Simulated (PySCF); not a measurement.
# C2H2CoN2Se2 (-2): ligand-field states

What do calculations give for the ligand-field states of C2H2CoN2Se2 (-2)?

Programs: PySCF 2.14.0, with routines of our own; each step states its level. All values are computed. Atoms count from 0.

### Step 1. The system as given

9 atoms, charge -2, states of the metal's open shell are computed; geometry from: model geometry, bond lengths from ionic radii.

### Step 2. Ligand-field states: state-averaged CASSCF in water

What the job is given:

```
{"job": {"kind": "lf", "basis": {"metal": "x2c-TZVPall", "ligand": "x2c-SVPall"}, "nevpt": true, "solvent": "water"}, "charge": -2, "metal": "Co", "open_shell": "d7"}
Co     0.000000     0.000000     0.000000
N      1.102739     1.102739     1.102739
C      1.778239     1.778239     1.778239
Se     2.805922     2.805922     2.805923
N     -1.102739    -1.102739     1.102739
C     -1.778239    -1.778239     1.778239
Se    -2.805922    -2.805922     2.805923
H     -0.912213     0.912213    -0.912214
H      0.912213    -0.912213    -0.912214
```

Level: state-averaged CASSCF of the metal d shell, SC-NEVPT2 on the averaged canonical orbitals, state-interaction spin-orbit coupling.

On the command line:

```sh
OMP_NUM_THREADS=1 python lf_run.py task.json out
```

One launch serves the whole session: the jobs run in the order shown.

The log of the run:

```text
basis functions 178, electrons 125, active (7e, 5o)
stage 1: DIIS on the effective Fock matrix, level shift 0.30
cycle   1  E = -6424.1195715196  dE = -6.424e+03  max|g| = 3.610e+00
cycle   2  E = -6429.2793385878  dE = -5.160e+00  max|g| = 2.248e+00
cycle   3  E = -6426.1235315099  dE =  3.156e+00  max|g| = 3.686e+00
cycle   4  E = -6432.2201683150  dE = -6.097e+00  max|g| = 6.041e-01
cycle   5  E = -6433.0106270832  dE = -7.905e-01  max|g| = 2.810e-01
cycle   6  E = -6433.0687030790  dE = -5.808e-02  max|g| = 1.254e-01
cycle   7  E = -6433.0738086463  dE = -5.106e-03  max|g| = 1.233e-01
cycle   8  E = -6433.0865705952  dE = -1.276e-02  max|g| = 3.875e-02
cycle   9  E = -6433.0565785986  dE =  2.999e-02  max|g| = 1.281e-01
cycle  10  E = -6432.9103237418  dE =  1.463e-01  max|g| = 2.798e-01
cycle  11  E = -6432.4834846481  dE =  4.268e-01  max|g| = 4.964e-01
cycle  12  E = -6431.7740836839  dE =  7.094e-01  max|g| = 8.940e-01
cycle  13  E = -6431.3415606109  dE =  4.325e-01  max|g| = 1.155e+00
cycle  14  E = -6431.3791751375  dE = -3.761e-02  max|g| = 1.049e+00
cycle  15  E = -6431.4148705571  dE = -3.570e-02  max|g| = 1.010e+00
stage 2: quasi-Newton rotations from the point of smallest gradient
cycle  17  E = -6433.0925693741  dE = -5.999e-03  max|g| = 1.604e-02
cycle  18  E = -6433.0928414152  dE = -2.720e-04  max|g| = 2.389e-02
cycle  19  E = -6433.0931169189  dE = -2.755e-04  max|g| = 2.348e-03
cycle  20  E = -6433.0931254812  dE = -8.562e-06  max|g| = 6.771e-04
cycle  21  E = -6433.0931271126  dE = -1.631e-06  max|g| = 4.573e-04
cycle  22  E = -6433.0931273620  dE = -2.494e-07  max|g| = 1.617e-04
cycle  23  E = -6433.0931274109  dE = -4.884e-08  max|g| = 5.439e-05
cycle  24  E = -6433.0931274244  dE = -1.359e-08  max|g| = 3.893e-05
cycle  25  E = -6433.0931274274  dE = -2.914e-09  max|g| = 1.494e-05
cycle  26  E = -6433.0931274279  dE = -5.621e-10  max|g| = 3.936e-06
converged average energy = -6433.0931274279

 mult deg   label        CASSCF/cm-1   NEVPT2/cm-1
   4   1   4A2                 0.0           0.0
   4   1   4B2              4360.8        6094.1
   4   1   4A1              4310.5        6396.3
   4   1   4B1              4167.6        6928.8
   4   1   4B1              7560.9       10029.4
   4   1   4A2              7430.0       11074.5
   4   1   4B2              7415.5       11966.0
   2   1   2A2             19265.5       17809.2
   2   1   2B2             19624.0       18173.5
   2   1   2A1             19653.1       18199.0
   2   1   2B1             19337.9       18236.5
   2   1   2A2             19721.3       18599.8
   4   1   4B1             22445.4       21305.5
   2   1   2A1             20662.4       21416.0
   4   1   4A2             22097.7       21517.7
   4   1   4B2             21632.9       21601.1
   2   1   2B2             22693.5       23002.3
   2   1   2A1             22755.7       23428.3
   2   1   2B1             22761.8       23871.4
   2   1   2B1             25646.5       24326.8
   2   1   2A1             26010.9       24910.8
   2   1   2B2             25864.6       25141.0
   2   1   2A2             26023.2       25248.4
   2   1   2B2             26154.1       25280.6
   2   1   2B1             25988.6       25671.8
   2   1   2A1             27252.1       26979.7
   2   1   2A2             27389.8       27068.2
   2   1   2B1             29169.1       28822.8
   2   1   2A2             29283.9       29800.7
   2   1   2B2             29466.0       30164.0
   2   1   2A2             30201.1       31619.8
   2   1   2B1             30395.8       31973.2
   2   1   2B2             30143.8       31991.2
   2   1   2B2             32008.4       32958.9
   2   1   2B1             31970.1       33009.9
   2   1   2A1             31984.3       33076.0
   2   1   2A1             34293.1       37226.2
   2   1   2A2             34336.2       37303.6
   2   1   2A2             43093.8       39355.2
   2   1   2B1             44534.8       40481.0
   2   1   2A1             44547.8       40683.8
   2   1   2B2             44362.4       41051.3
   2   1   2B1             45704.6       43081.4
   2   1   2A2             45778.5       43274.9
   2   1   2B2             45906.4       43522.4
   2   1   2A1             67027.1       59505.9
   2   1   2A2             66903.9       59584.3
   2   1   2B2             69318.4       62344.9
   2   1   2A1             68820.0       62521.4
   2   1   2B1             68563.2       62712.3

spin-orbit levels / cm-1
      0.00  x2  4A2 0.99
      2.50  x2  4A2 0.99
   6036.53  x2  4B2 0.83 4A1 0.13
   6082.03  x2  4B2 0.89 4A1 0.08
   6387.77  x2  4A1 0.84 4B2 0.09 4B1 0.06
   6494.55  x2  4A1 0.85 4B2 0.12
   6962.76  x2  4B1 0.94 4B2 0.03
   7006.40  x2  4B1 0.93 4A1 0.06
   9941.40  x2  4B1 0.86 4A2 0.10
  10103.99  x2  4B1 0.94
  11088.47  x2  4A2 0.88 4B2 0.09
  11284.26  x2  4A2 0.85 4B1 0.11
  12134.99  x2  4B2 0.93 4A2 0.03
  12190.31  x2  4B2 0.89 4A2 0.09
  17733.75  x2  2A2 0.80 2B2 0.10 2A1 0.07
  18034.61  x2  2B2 0.40 2A1 0.34 2B1 0.23
  18195.70  x2  2B1 0.54 2A2 0.28 2A1 0.12
  18478.21  x2  2B2 0.42 2A1 0.38 2A2 0.18
  18834.21  x2  2A2 0.70 2B1 0.19 2A1 0.08
  21194.74  x2  4B1 0.75 4A2 0.19 4B2 0.05
  21224.38  x2  4B1 0.77 4B2 0.14 4A2 0.09
  21369.82  x2  4A2 0.56 4B2 0.43
  21557.01  x2  2A1 0.50 4A2 0.32 4B1 0.11
  21565.73  x2  2A1 0.42 4A2 0.26 4B2 0.18
  21665.63  x2  4B2 0.69 4A2 0.23 4B1 0.04
  21959.08  x2  4B2 0.43 4A2 0.32 4B1 0.17
  22977.01  x2  2B2 0.90 2A1 0.07
  23428.60  x2  2A1 0.80 2B1 0.14 2B2 0.04
  23987.27  x2  2B1 0.82 2A1 0.11 2B2 0.04
  24380.52  x2  2B1 0.89 2B2 0.03
```

It took 38 s on 1 thread of Arm Neoverse N1, shared host; peak memory 0.49 GiB.

From this job:

| quantity | value |
| --- | --- |
| spin-orbit constant ζ | 495 cm⁻¹ |

Powder susceptibility:

| T (K) | χT (cm³ K/mol) | μ(eff) |
| --- | --- | --- |
| 2 | 2.068 | 4.07 |
| 5 | 2.211 | 4.21 |
| 10 | 2.238 | 4.23 |
| 20 | 2.247 | 4.24 |
| 30 | 2.251 | 4.24 |
| 50 | 2.257 | 4.25 |
| 75 | 2.264 | 4.25 |
| 100 | 2.271 | 4.26 |
| 150 | 2.285 | 4.28 |
| 200 | 2.299 | 4.29 |
| 250 | 2.313 | 4.30 |
| 300 | 2.327 | 4.31 |

Orbitals, density, ELF and potential are computed afterwards from the orbital file.

The spin density lies nearest to Co0 91 %.

### Step 3. Ligand-field states: state-averaged CASSCF (stretch 1.3) in water

What the job is given:

```
{"job": {"kind": "lf", "basis": {"metal": "x2c-TZVPall", "ligand": "x2c-SVPall"}, "nevpt": true, "solvent": "water", "max_cycle": 50}, "charge": -2, "metal": "Co", "open_shell": "d7"}
Co     0.000000     0.000000     0.000000
N      1.433561     1.433561     1.433561
C      2.311711     2.311711     2.311711
Se     3.647699     3.647699     3.647700
N     -1.433561    -1.433561     1.433561
C     -2.311711    -2.311711     2.311711
Se    -3.647699    -3.647699     3.647700
H     -1.185877     1.185877    -1.185878
H      1.185877    -1.185877    -1.185878
```

Level: state-averaged CASSCF of the metal d shell, SC-NEVPT2 on the averaged canonical orbitals, state-interaction spin-orbit coupling.

The log of the run:

```text
basis functions 178, electrons 125, active (7e, 5o)
stage 1: DIIS on the effective Fock matrix, level shift 0.30
cycle   1  E = -6423.3974392974  dE = -6.423e+03  max|g| = 3.917e+00
cycle   2  E = -6429.4109568905  dE = -6.014e+00  max|g| = 2.357e+00
cycle   3  E = -6429.0153468787  dE =  3.956e-01  max|g| = 3.249e+00
cycle   4  E = -6432.0086534412  dE = -2.993e+00  max|g| = 5.186e-01
cycle   5  E = -6432.5278644238  dE = -5.192e-01  max|g| = 2.267e-01
cycle   6  E = -6432.5819738482  dE = -5.411e-02  max|g| = 1.184e-01
cycle   7  E = -6432.5985994198  dE = -1.663e-02  max|g| = 1.216e-01
cycle   8  E = -6432.6065350182  dE = -7.936e-03  max|g| = 7.555e-02
cycle   9  E = -6432.5545807384  dE =  5.195e-02  max|g| = 1.620e-01
cycle  10  E = -6432.3991180753  dE =  1.555e-01  max|g| = 2.901e-01
cycle  11  E = -6431.7335253430  dE =  6.656e-01  max|g| = 6.296e-01
cycle  12  E = -6430.8342538188  dE =  8.993e-01  max|g| = 1.222e+00
cycle  13  E = -6430.2080967441  dE =  6.262e-01  max|g| = 1.556e+00
cycle  14  E = -6429.8845810339  dE =  3.235e-01  max|g| = 1.729e+00
cycle  15  E = -6429.7467291416  dE =  1.379e-01  max|g| = 1.808e+00
stage 2: quasi-Newton rotations from the point of smallest gradient
cycle  17  E = -6432.6311928303  dE = -2.466e-02  max|g| = 7.474e-02
cycle  18  E = -6432.6335050485  dE = -2.312e-03  max|g| = 3.110e-02
cycle  19  E = -6432.6341795672  dE = -6.745e-04  max|g| = 6.196e-03
cycle  20  E = -6432.6342897656  dE = -1.102e-04  max|g| = 4.725e-03
cycle  21  E = -6432.6343210910  dE = -3.133e-05  max|g| = 2.607e-03
cycle  22  E = -6432.6343300316  dE = -8.941e-06  max|g| = 7.251e-04
cycle  23  E = -6432.6343310058  dE = -9.742e-07  max|g| = 2.631e-04
cycle  24  E = -6432.6343313318  dE = -3.260e-07  max|g| = 2.527e-04
cycle  25  E = -6432.6343314798  dE = -1.480e-07  max|g| = 2.074e-04
cycle  26  E = -6432.6343316326  dE = -1.528e-07  max|g| = 1.158e-04
cycle  27  E = -6432.6343317155  dE = -8.285e-08  max|g| = 7.802e-05
cycle  28  E = -6432.6343317422  dE = -2.669e-08  max|g| = 4.131e-05
cycle  29  E = -6432.6343317458  dE = -3.679e-09  max|g| = 9.772e-06
converged average energy = -6432.6343317458

 mult deg   label        CASSCF/cm-1   NEVPT2/cm-1
   4   1   4A2                 0.0           0.0
   4   1   4B2               922.1        1363.1
   4   1   4A1              1288.4        1887.5
   4   1   4B1              1702.7        2415.4
   4   1   4B1              2012.5        3012.3
   4   1   4A2              2406.2        3690.2
   4   1   4B2              2782.7        4469.5
   4   1   4B1             19040.4       16665.4
   4   1   4A2             19791.5       17629.3
   2   1   2A1             19119.2       17724.7
   2   1   2A2             19149.8       18091.9
   2   1   2B1             19338.2       18415.1
   2   1   2B2             19440.0       18547.3
   2   1   2A1             19420.2       18720.4
   4   1   4B2             20514.0       18797.5
   2   1   2A2             19700.9       18919.5
   2   1   2B2             19987.6       19398.2
   2   1   2A1             20222.1       19835.8
   2   1   2B1             20250.2       19848.5
   2   1   2A2             24503.0       21961.0
   2   1   2B2             24942.5       22291.6
   2   1   2B1             24810.2       22837.3
   2   1   2B1             25286.2       23867.2
   2   1   2B2             25373.8       24185.5
   2   1   2A1             25581.1       24612.9
   2   1   2A2             26437.1       24616.2
   2   1   2B1             26663.4       24655.8
   2   1   2B2             26424.8       24714.5
   2   1   2A2             25854.7       24849.7
   2   1   2B1             26220.3       25202.6
   2   1   2A1             26256.4       25275.7
   2   1   2B1             28036.7       26209.4
   2   1   2B2             28459.9       26355.0
   2   1   2A1             28137.2       26382.0
   2   1   2A2             27117.0       26664.0
   2   1   2B2             27113.4       26800.3
   2   1   2A1             28714.4       26989.6
   2   1   2A2             28701.1       27068.5
   2   1   2A2             43535.5       38927.9
   2   1   2B1             43740.8       39179.8
   2   1   2A1             43967.3       39455.0
   2   1   2B2             44219.1       39990.7
   2   1   2B1             44266.8       40050.3
   2   1   2A2             44448.5       40294.0
   2   1   2B2             44446.0       40313.5
   2   1   2A1             67403.6       59149.9
   2   1   2B2             68004.0       60022.0
   2   1   2A2             68125.0       60169.2
   2   1   2B1             69204.4       61711.0
   2   1   2A1             69352.7       61929.5

spin-orbit levels / cm-1
      0.00  x2  4A2 0.87 4B2 0.10
     83.12  x2  4A2 0.92 4A1 0.04
   1444.40  x2  4B2 0.80 4B1 0.09 4A1 0.06
   1632.20  x2  4B2 0.75 4A1 0.11 4A2 0.06
   1909.03  x2  4A1 0.65 4B1 0.20 4B2 0.10
   2168.78  x2  4A1 0.69 4B1 0.10 4B2 0.09
   2532.28  x2  4B1 0.69 4A1 0.14 4A2 0.12
   2777.54  x2  4B1 0.71 4A1 0.15 4B1 0.09
   3238.65  x2  4B1 0.71 4B2 0.12 4B2 0.07
   3379.42  x2  4B1 0.85 4A1 0.08
   3933.56  x2  4A2 0.77 4B2 0.11 4B1 0.05
   4213.35  x2  4A2 0.77 4B1 0.14 4B2 0.04
   4959.40  x2  4B2 0.86 4A2 0.07 4B1 0.03
   5052.48  x2  4B2 0.79 4A2 0.11 4B1 0.07
  16828.47  x2  4B1 0.96
  16851.06  x2  4B1 0.96
  17754.17  x2  2A1 0.51 4A2 0.31 2A2 0.11
  17809.71  x2  4A2 0.72 2A1 0.18 2A2 0.06
  17875.77  x2  4A2 0.85 2A1 0.05 4B1 0.03
  18224.20  x2  2A2 0.51 2B2 0.25 2A1 0.11
  18439.08  x2  2B1 0.58 2A1 0.21 2A2 0.11
  18905.22  x2  2B2 0.55 2A2 0.21 2A1 0.09
  18967.66  x2  4B2 0.90
  19087.34  x2  4B2 0.77 2A1 0.06 2B1 0.05
  19133.20  x2  2A2 0.34 2B1 0.19 4B2 0.18
  19330.16  x2  2A1 0.43 2A2 0.22 2B2 0.11
  19654.92  x2  2B2 0.62 2B1 0.17 2A2 0.12
  19889.69  x2  2A1 0.50 2B1 0.32 2B2 0.08
  20411.18  x2  2B1 0.48 2A1 0.42 2B2 0.08
  22179.76  x2  2A2 0.84 2B1 0.12
```

Run time: 36 s. Hardware: 1 thread of Arm Neoverse N1, shared host; peak memory 0.52 GiB.

A normal end doesn't make this result sound: all coordinates were scaled by 1.3.

### Step 4. Results

| quantity | value |
| --- | --- |
| spin-orbit constant ζ (step 2, state-averaged CASSCF in water) | 495 cm⁻¹ |
| ground multiplicity, μ(eff) at 300 K (step 2, 4 donors at 1.58 to 1.91 Å) | 4, 4.31 μB |
| runs | 0 failed, 1 ended on unsound input |

In step 2, χT goes from 2.07 at 2 K to 2.33 cm³ K/mol at 300 K, as higher levels fill or mix in.
